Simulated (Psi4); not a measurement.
**One shape, several levels: doublet C2H5Br+**

We compute a comparison of 3 runs (U-r2SCAN/6-31G*, U-revPBE/6-31G*, UPBE/6-31G*) of doublet C2H5Br+. 

Program for the calculation: Psi4 1.11.

4 further runs of the same task are left out: 4 that didn't finish.

**1. The system as given**

C2H5Br+: 8 atoms, total charge +1, spin state doublet. As SMILES of the parent species, `CCBr`. Geometry: relaxed at PBE0-D4/def2-TZVP. That shape belongs to the parent species and isn't relaxed for this state.

Bond lengths: C1–C2 1.506 Å, C2–Br3 1.950 Å, C1–H4 1.095 Å, C1–H5 1.091 Å, C1–H6 1.091 Å, C2–H7 1.088 Å, C2–H8 1.088 Å. Some angles: C1–C2–Br3 111.6°, C1–C2–H7 112.5°, C1–C2–H8 112.5°, Br3–C2–H7 105.3°, Br3–C2–H8 105.3°, C2–C1–H4 109.4°, C2–C1–H5 111.3°, C2–C1–H6 111.3°, H7–C2–H8 109.2°, H4–C1–H5 108.3°.

**2. Energy and forces at U-r2SCAN/6-31G(d) (spherical functions) (run 1)**

job.py

```python
import psi4

psi4.set_memory('1600 MB')
psi4.set_num_threads(1)
psi4.set_output_file('run.log', False)

mol = psi4.geometry("""
1 2
C     -0.429100     0.590100    -0.328800
C      0.243000    -0.639200     0.222500
Br     1.994500    -0.223400     0.972400
H     -1.406200     0.316400    -0.739300
H      0.162900     1.040400    -1.126700
H     -0.582800     1.339300     0.449000
H      0.428800    -1.390300    -0.542500
H     -0.318900    -1.090600     1.037600
units angstrom
symmetry c1
""")

psi4.set_options({
    'basis': '6-31G*',
    'reference': 'uks',
    'puream': True,
    'e_convergence': 1e-09,
    'd_convergence': 1e-08,
    'scf_type': 'pk',
    'dft_radial_points': 99,
    'dft_spherical_points': 590,
    'maxiter': 200,
})

energy_value, wavefunction = psi4.gradient('R2SCAN', return_wfn=True)
psi4.oeprop(wavefunction, 'MULLIKEN_CHARGES', 'MAYER_INDICES', 'DIPOLE')
print('gradient / Eh bohr^-1')
print(energy_value.np.round(6))
print(f'energy = {wavefunction.energy():.10f} Eh')
```

Run with:

```
$ python job.py
```

run.log:

```text
[...]
  Running in c1 symmetry.
[...]
  Nuclear repulsion =  164.590838582925386
[...]
  Multiplicity = 2
[...]
  Nalpha       = 26
  Nbeta        = 25
[...]
    Number of basis functions: 70
[...]
   @UKS iter   1: -2652.21942919816183   -1.03844e+00   2.14238e-02 DIIS/ADIIS
[...]
   @UKS iter  19: -2652.61497383541109   -9.32232e-11   6.07763e-09 DIIS
[...]
   @S^2 Observed:                7.529347134E-01
[...]
    Orbital Energies [Eh]
    ---------------------
    Alpha Occupied:
       1A   -482.508338     2A    -62.626551     3A    -56.413574
       4A    -56.410182     5A    -56.406621     6A    -10.346302
       7A    -10.242758     8A     -8.962774     9A     -6.769624
      10A     -6.762659    11A     -6.749397    12A     -2.848950
      13A     -2.848109    14A     -2.838456    15A     -2.832960
      16A     -2.831084    17A     -1.075691    18A     -0.947857
      19A     -0.817781    20A     -0.687304    21A     -0.657887
      22A     -0.606689    23A     -0.586368    24A     -0.555312
      25A     -0.544461    26A     -0.531360
    Alpha Virtual:
[...]
  @UKS Final Energy: -2652.61497383541109
   => Energetics <=
    Nuclear Repulsion Energy =            164.5908385829253859
    One-Electron Energy =               -3999.9973630933145614
    Two-Electron Energy =                1286.4313380472253812
    DFT Exchange-Correlation Energy =    -103.6397873722471132
    Empirical Dispersion Energy =           0.0000000000000000
    VV10 Nonlocal Energy =                  0.0000000000000000
    Total Energy =                      -2652.6149738354110923
[...]
  -Total Gradient:
     Atom            X                  Y                   Z
    ------   -----------------  -----------------  -----------------
       1       -0.003358903071     0.001449982515    -0.001852499275
       2        0.009013485909    -0.028189659545     0.009539554961
       3       -0.003152713923     0.005791147436    -0.002579826031
       4        0.001166259893     0.002991481614    -0.000009530850
       5       -0.000241280099    -0.002560270728     0.003636169579
       6        0.002199843541    -0.003529899537    -0.001547489974
       7       -0.005825396753     0.013325675149     0.003144250067
       8        0.000490767673     0.010796388847    -0.010206719557
[...]
 Multipole Moments:
 ------------------------------------------------------------------------------------
     Multipole            Electronic (a.u.)      Nuclear  (a.u.)        Total (a.u.)
 ------------------------------------------------------------------------------------
 L = 1.  Multiply by 2.5417464519 to convert [e a0] to [Debye]
 Dipole X            :         12.0769212          -13.1011486           -1.0242274
 Dipole Y            :         -1.7027046            1.4606994           -0.2420052
 Dipole Z            :          6.0377104           -6.4766442           -0.4389337
 Magnitude           :                                                    1.1402943
[...]
  Mulliken Charges: (a.u.)
   Center  Symbol    Alpha    Beta     Spin     Total
       1     C     3.28708  3.28132  0.00576 -0.56841
       2     C     3.23942  3.24670 -0.00728 -0.48612
       3    BR    17.63507 16.77396  0.86111  0.59097
       4     H     0.35952  0.36279 -0.00327  0.27770
       5     H     0.37797  0.36255  0.01542  0.25948
       6     H     0.37799  0.36255  0.01544  0.25946
       7     H     0.36151  0.30500  0.05652  0.33349
       8     H     0.36144  0.30513  0.05632  0.33343
   Total alpha = 26.00000, Total beta = 25.00000, Total charge =  1.00000
[...]
```

Standard output:

```text
gradient / Eh bohr^-1
[[-3.3590e-03  1.4500e-03 -1.8520e-03]
 [ 9.0130e-03 -2.8190e-02  9.5400e-03]
 [-3.1530e-03  5.7910e-03 -2.5800e-03]
 [ 1.1660e-03  2.9910e-03 -1.0000e-05]
 [-2.4100e-04 -2.5600e-03  3.6360e-03]
 [ 2.2000e-03 -3.5300e-03 -1.5470e-03]
 [-5.8250e-03  1.3326e-02  3.1440e-03]
 [ 4.9100e-04  1.0796e-02 -1.0207e-02]]
energy = -2652.6149738354 Eh
```

Wall time 47 s (1 thread of AMD EPYC 9R45 (Zen 5), shared host); peak memory 1.1 GiB.

**3. A single-point energy at U-revPBE/6-31G(d) (spherical functions) (run 2)**

calc.inp

```
memory 1.6 GB

molecule system {
  1 2
  C
  C 1 R2
  Br 2 R3 1 A3
  H 1 R4 2 A4 3 D4
  H 1 R5 4 A5 2 D5
  H 1 R6 5 A6 4 D6
  H 2 R7 1 A7 5 D7
  H 2 R8 7 A8 1 D8

  R2 = 1.505599
  R3 = 1.950126
  A3 = 111.57076
  R4 = 1.094599
  A4 = 109.36859
  D4 = 179.99616
  R5 = 1.090816
  A5 = 108.26178
  D5 = 121.38375
  R6 = 1.090824
  A6 = 108.33127
  D6 = -117.19082
  R7 = 1.088071
  A7 = 112.48287
  D7 = -57.6582
  R8 = 1.088063
  A8 = 109.17767
  D8 = 125.60797
  units angstrom
  symmetry c1
}

set {
  basis 6-31G*
  reference uks
  puream true
  e_convergence 1e-09
  d_convergence 1e-08
  scf_type pk
  dft_radial_points 99
  dft_spherical_points 590
  maxiter 200
}

e, wfn = energy('revpbe', return_wfn=True)
print_variables()
```

Run with:

```
$ psi4 -i calc.inp -o calc.out -n 1
```

calc.out:

```text
[...]
  Running in c1 symmetry.
[...]
  Nuclear repulsion =  164.590843058370780
[...]
  Multiplicity = 2
[...]
  Nalpha       = 26
  Nbeta        = 25
[...]
    Number of basis functions: 70
[...]
   @UKS iter   1: -2651.99726801482393   -9.47945e-01   2.23771e-02 ADIIS/DIIS
[...]
   @UKS iter  19: -2652.45616347896657   -9.09495e-13   3.36129e-09 DIIS
[...]
   @S^2 Observed:                7.514624512E-01
[...]
    Orbital Energies [Eh]
    ---------------------
    Alpha Occupied:
       1A   -481.295849     2A    -62.124659     3A    -56.034403
       4A    -56.032061     5A    -56.027814     6A    -10.205209
       7A    -10.106607     8A     -8.731675     9A     -6.605968
      10A     -6.601055    11A     -6.587161    12A     -2.788603
      13A     -2.788141    14A     -2.777893    15A     -2.774026
      16A     -2.771657    17A     -1.033959    18A     -0.912643
      19A     -0.790259    20A     -0.667687    21A     -0.640104
      22A     -0.590808    23A     -0.562847    24A     -0.542336
      25A     -0.532435    26A     -0.513740
    Alpha Virtual:
[...]
  @UKS Final Energy: -2652.45616347896657
   => Energetics <=
    Nuclear Repulsion Energy =            164.5908430583707798
    One-Electron Energy =               -3999.9602613863771694
    Two-Electron Energy =                1286.3839006345669986
    DFT Exchange-Correlation Energy =    -103.4706457855273527
    Empirical Dispersion Energy =           0.0000000000000000
    VV10 Nonlocal Energy =                  0.0000000000000000
    Total Energy =                      -2652.4561634789665732
[...]
 Multipole Moments:
 ------------------------------------------------------------------------------------
     Multipole            Electronic (a.u.)      Nuclear  (a.u.)        Total (a.u.)
 ------------------------------------------------------------------------------------
 L = 1.  Multiply by 2.5417464519 to convert [e a0] to [Debye]
 Dipole X            :         -0.0001072           -0.0000698           -0.0001771
 Dipole Y            :        -10.1627842           11.2749704            1.1121862
 Dipole Z            :          8.9171868           -9.4125283           -0.4953414
 Magnitude           :                                                    1.2175061
[...]
```

It took 17 s on 1 thread of AMD EPYC 9R45 (Zen 5), shared host; peak memory 0.98 GiB.

**4. Energy and gradient at UPBE/6-31G(d) (spherical functions) (run 3)**

c2h5br.py

```python
import psi4

psi4.set_memory('1600 MB')
psi4.set_num_threads(1)
psi4.core.set_output_file('run.log', False)

m = psi4.geometry("""
1 2
C
C 1 1.505599
Br 2 1.950126 1 111.57076
H 1 1.094599 2 109.36859 3 179.99616
H 1 1.090816 4 108.26178 2 121.38375
H 1 1.090824 5 108.33127 4 -117.19082
H 2 1.088071 1 112.48287 5 -57.6582
H 2 1.088063 7 109.17767 1 125.60797
symmetry c1
""")

psi4.set_options({
    'basis': '6-31G*',
    'reference': 'uks',
    'puream': True,
    'e_convergence': 1e-09,
    'd_convergence': 1e-08,
    'scf_type': 'pk',
    'dft_radial_points': 99,
    'dft_spherical_points': 590,
    'maxiter': 200,
})

e_tot, wfn = psi4.gradient("pbe", return_wfn=True)
psi4.oeprop(wfn, "MAYER_INDICES", "QUADRUPOLE", "WIBERG_LOWDIN_INDICES")
print('gradient / Eh bohr^-1')
print(e_tot.np.round(6))
print(f'energy = {wfn.energy():.10f} Eh')
```

Run with:

```
$ python c2h5br.py
```

run.log:

```text
[...]
  Running in c1 symmetry.
[...]
  Nuclear repulsion =  164.590843058370780
[...]
  Multiplicity = 2
[...]
  Nalpha       = 26
  Nbeta        = 25
[...]
    Number of basis functions: 70
[...]
   @UKS iter   1: -2651.71932456414470   -9.20427e-01   2.25235e-02 DIIS/ADIIS
[...]
   @UKS iter  21: -2652.19512125248275   -1.36424e-12   2.81255e-09 DIIS
[...]
   @S^2 Observed:                7.513069451E-01
[...]
    Orbital Energies [Eh]
    ---------------------
    Alpha Occupied:
       1A   -481.270023     2A    -62.123292     3A    -56.041833
       4A    -56.039612     5A    -56.035355     6A    -10.194492
       7A    -10.096193     8A     -8.729303     9A     -6.606018
      10A     -6.601403    11A     -6.587581    12A     -2.790617
      13A     -2.790183    14A     -2.779964    15A     -2.776354
      16A     -2.773946    17A     -1.034059    18A     -0.912822
      19A     -0.790739    20A     -0.669179    21A     -0.641346
      22A     -0.592401    23A     -0.562595    24A     -0.543525
      25A     -0.533363    26A     -0.513935
    Alpha Virtual:
[...]
  @UKS Final Energy: -2652.19512125248275
   => Energetics <=
    Nuclear Repulsion Energy =            164.5908430583707798
    One-Electron Energy =               -3999.9285248566156952
    Two-Electron Energy =                1286.3401689510646975
    DFT Exchange-Correlation Energy =    -103.1976084053027307
    Empirical Dispersion Energy =           0.0000000000000000
    VV10 Nonlocal Energy =                  0.0000000000000000
    Total Energy =                      -2652.1951212524827497
[...]
  -Total Gradient:
     Atom            X                  Y                   Z
    ------   -----------------  -----------------  -----------------
       1        0.000004822746    -0.002852744952    -0.009195802162
       2       -0.000044253631     0.015971958757     0.033916404077
       3        0.000006052154     0.000445120030    -0.008339525160
       4        0.000006155282    -0.006665939700     0.000384388251
       5        0.006870939215     0.003983032151     0.006084558199
       6       -0.006866445577     0.003984903000     0.006069734904
       7        0.011532884072    -0.007433244491    -0.014456803306
       8       -0.011510154111    -0.007434479030    -0.014461212103
[...]
 Multipole Moments:
 ------------------------------------------------------------------------------------
     Multipole            Electronic (a.u.)      Nuclear  (a.u.)        Total (a.u.)
 ------------------------------------------------------------------------------------
 L = 1.  Multiply by 2.5417464519 to convert [e a0] to [Debye]
 Dipole X            :         -0.0000519           -0.0000698           -0.0001217
 Dipole Y            :        -10.1356286           11.2749704            1.1393418
 Dipole Z            :          8.8944395           -9.4125283           -0.5180888
 Magnitude           :                                                    1.2516052
 L = 2.  Multiply by 1.3450342976 to convert [e a0^2] to [Debye ang]
 Quadrupole XX       :        -30.5578935           11.2021326          -19.3557609
 Quadrupole XY       :         -0.0007706           -0.0002905           -0.0010611
[...]
```

On the terminal:

```text
gradient / Eh bohr^-1
[[ 5.0000e-06 -2.8530e-03 -9.1960e-03]
 [-4.4000e-05  1.5972e-02  3.3916e-02]
 [ 6.0000e-06  4.4500e-04 -8.3400e-03]
 [ 6.0000e-06 -6.6660e-03  3.8400e-04]
 [ 6.8710e-03  3.9830e-03  6.0850e-03]
 [-6.8660e-03  3.9850e-03  6.0700e-03]
 [ 1.1533e-02 -7.4330e-03 -1.4457e-02]
 [-1.1510e-02 -7.4340e-03 -1.4461e-02]]
energy = -2652.1951212525 Eh
```

It took 20 s on 1 thread of AMD EPYC 9R45 (Zen 5), shared host; peak memory 0.98 GiB.

**5. All runs side by side**

```tsv
run	level	task	energy (Eh)	HOMO energy (eV)	LUMO energy (eV)	⟨S²⟩	wall time
1	U-r2SCAN/6-31G* (spherical functions)	gradient	-2652.614974	-14.14	-13.62	0.753	47 s
2	U-revPBE/6-31G* (spherical functions)	energy	-2652.456163	-13.70	-13.63	0.751	17 s
3	UPBE/6-31G* (spherical functions)	gradient	-2652.195121	-13.71	-13.68	0.751	20 s
```

**6. What came out**

| quantity | value |
| --- | --- |
| run 3: total energy | -2652.19512 Eh |
| run 3: HOMO energy (highest over α and β) | -13.71 eV |
| run 3: LUMO energy (lowest over α and β) | -13.68 eV |
| run 3: ⟨S²⟩ | 0.751 |
| run 3: largest force on an atom | 1.928 eV/Å |

**Reading.** Totals of different functionals can't be ranked against each other. All runs together took 85 s, the longest 47 s.
